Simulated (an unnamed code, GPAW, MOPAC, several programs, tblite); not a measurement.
# Many methods on one cell: CSnClCl (chair-type functionalised monolayer)

CSnClCl as a chair-type functionalised monolayer, relaxed with r2SCAN in the unnamed code, was computed with several methods. In-plane lattice: a = 3.661 Å, b = 3.661 Å, γ = 120.0°; thickness between the outer nuclei 4.78 Å. C is surrounded by 1 Cl at 1.82 Å and 3 Sn at 2.21 Å; Sn is surrounded by 3 C at 2.21 Å and 1 Cl at 2.31 Å; Cl is surrounded by 1 C at 1.82 Å; Cl is surrounded by 1 Sn at 2.31 Å. These are computed values for a spin-unpolarised cell that may be hypothetical; none is a measurement.

```
C Sn Cl
1.0
     3.66125    0.00000    0.00000
    -1.83062    3.17073    0.00000
     0.00000    0.00000   33.25213
C Sn Cl
1 1 2
Cartesian
  0.0000 2.1138 10.3032
  1.8306 1.0569 9.6546
  0.0000 2.1138 12.1237
  1.8306 1.0569 7.3416
```
Periodic in the plane only; c spans the vacuum.

Gaps and times are for a single point on this cell. Times are rough, from shared hosts (Arm Neoverse V2), and each method has its own mesh and cell size. A dagger marks a closed or tiny gap in a crystal that DFT finds insulating: a failure of the method or a wrong SCF state. PM6 (MOPAC), PM7 (MOPAC), GFN1-xTB (tblite), GFN2-xTB (tblite) treat a cluster of cells at its zone centre, which samples few k points: where these miss a band edge, the gap comes out too large for that reason alone. Gaps from k meshes are read at a limited set of points (mesh, symmetry points, PBE's band edges), so each method's own least gap may be somewhat smaller. xTB and the PM methods were fitted mostly to molecules, and can miss a solid's gap by electronvolts. Minimal bases can be far off for gaps. GLLB-SC's gap includes the derivative discontinuity. d marks a direct gap, i an indirect one (no mark: not told apart).

| method | kind | gap (eV) | atoms computed | processor time |
| --- | --- | --- | --- | --- |
| GFN1-xTB (tblite) | tight binding | 0.93 | 36 | – |
| GFN2-xTB (tblite) | tight binding | 0.00† | 36 | – |
| PM7 (MOPAC) | semi-empirical | 8.20 | 36 | – |
| PM6 (MOPAC) | semi-empirical | 7.39 | 36 | – |
| light PBE (260 eV and a coarse mesh) | light plane-wave | 0.96 d | 4 | 4.1 s |
| PBE/single zeta (GPAW) | small basis | 0.96 d | 4 | – |
| PBE | semilocal | 1.02 d | 4 | 20 s |
| r2SCAN | semilocal | 1.26 d | 4 | 44 s |
| GLLB-SC (GPAW) | model potential | 1.85 | 4 | – |

Against r2SCAN (1.26 eV) and with closed or daggered gaps left aside, the nearest gap at the points sampled is that of PBE (-0.24 eV) and the farthest that of PM7 (MOPAC) (+6.94 eV). r2SCAN is only a yardstick of convenience: semilocal gaps usually lie below measured ones, which GLLB-SC and hybrids aim to mend.

Spin-orbit coupling is left out, which matters wherever the heavy atoms make up the band edges.
